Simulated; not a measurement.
# Si2Ge2H: the cost of one run

Method: DFT PBE+D3(BJ), scalar-relativistic, plane waves, PAW.

18 further runs of the same task are left out: 1 that didn't finish, 17 set aside as unsound or not needed. Runs told in other sessions of the task aren't counted.

## Step 1: The structure to begin with

Symmetry: Cm, No. 8, monoclinic system. The conventional cell has a = 13.582 Å, b = 7.841 Å, c = 18.588 Å, α = 90.00°, β = 90.00°, γ = 90.00°. Around Si (site symmetry m) lie 2 H at 1.07 Å. Around Si (site symmetry 1) lie 3 Ge at 2.34 Å. Si (site symmetry m) has 3 Ge at 2.34 Å in its first shell of neighbours. Ge (site symmetry 1) has 1 H at 2.14 Å and 3 Si at 2.34 Å in its first shell of neighbours. Ge (site symmetry m) has 3 Si at 2.34 Å in its first shell of neighbours. H (site symmetry 1) has 1 Si at 1.07 Å in its first shell of neighbours.

As a file:

```cif
data_structure
_symmetry_space_group_name_H-M 'Cm'
_symmetry_Int_Tables_number 8
_cell_length_a 13.5815
_cell_length_b 7.8413
_cell_length_c 18.5880
_cell_angle_alpha 90.000
_cell_angle_beta 90.000
_cell_angle_gamma 90.000
_cell_volume 1979.57
loop_
_atom_site_label
_atom_site_type_symbol
_atom_site_symmetry_multiplicity
_atom_site_Wyckoff_symbol
_atom_site_fract_x
_atom_site_fract_y
_atom_site_fract_z
_atom_site_occupancy
Si1 Si 2 a 0.16667 0.00000 0.24683 1
Si2 Si 4 b 0.41667 0.25000 0.24683 1
Si3 Si 2 a 0.16667 0.50000 0.24683 1
Ge1 Ge 4 b 0.08333 0.75000 0.21519 1
Ge2 Ge 2 a 0.33333 0.00000 0.21519 1
Ge3 Ge 2 a 0.33333 0.50000 0.21519 1
H1 H 4 b 0.16667 0.09533 0.28825 1
```

This is the geometry of the first run shown, built on a cell relaxed beforehand with the same method.

## Step 2: Plan of the line

Atoms count from 1 in the order of the input.

H2 lies flat over one site of a rigid substrate while its bond length and height are varied.

- distance H9-H10: 8 values from 0.650 to 2.650 Å
- height of the H2 axis above the plane of Si1: 9 values from 0.45 to 3.60 Å

Nothing else is relaxed. Points are written as (first, second).

## Step 3: The run at (1.495 Å, 0.77 Å)

A dipole layer in the vacuum cancels the field that periodic copies would set up if the slab's two faces differ.

input.yaml

```yaml
crystal:
  lattice:
    - [7.8413034533, -1.0e-10, 0.0]
    - [-3.9206517266, 6.7907679894, 0.0]
    - [0.0, 0.0, 18.5880094219]
  atoms:
    - { symbol: Si, position: [0.1666666667, 0.3333333333, 0.246826291] }
    - { symbol: Si, position: [0.1666666667, 0.8333333333, 0.246826291] }
    - { symbol: Si, position: [0.6666666667, 0.3333333333, 0.246826291] }
    - { symbol: Si, position: [0.6666666667, 0.8333333333, 0.246826291] }
    - { symbol: Ge, position: [0.3333333333, 0.1666666667, 0.2151924883] }
    - { symbol: Ge, position: [0.3333333333, 0.6666666667, 0.2151924883] }
    - { symbol: Ge, position: [0.8333333333, 0.1666666667, 0.2151924883] }
    - { symbol: Ge, position: [0.8333333333, 0.6666666667, 0.2151924883] }
    - { symbol: H, position: [0.0713381279, 0.3333333333, 0.288250845] }
    - { symbol: H, position: [0.2619952054, 0.3333333333, 0.288250845] }
basis:
  ecutwfc: 420
kpoints:
  mp_grid: { grid: [6, 6, 1] }
hamiltonian:
  xc: pbe
  pseudopotentials: { kind: paw, paw: { folder: soft_1 } }
  dispersion: d3bj
scf:
  occupations: { method: gaussian, width: 0.1 }
output:
  forces: true
  eigenvalues: true
efield:
  axis: 3
  dipole_correction: true
  ramp_width: 0.04
```

Started as:

```bash
> dft run input.yaml --threads 1 --pin off --max-ram 3072MiB --backend cpu --events-out ev --progress --plain --runs-dir out
```

Q: Estimate wall time and peak memory on 1 thread of Arm Neoverse V2, shared host.

About 48 s, with a peak of 0.99 GiB.
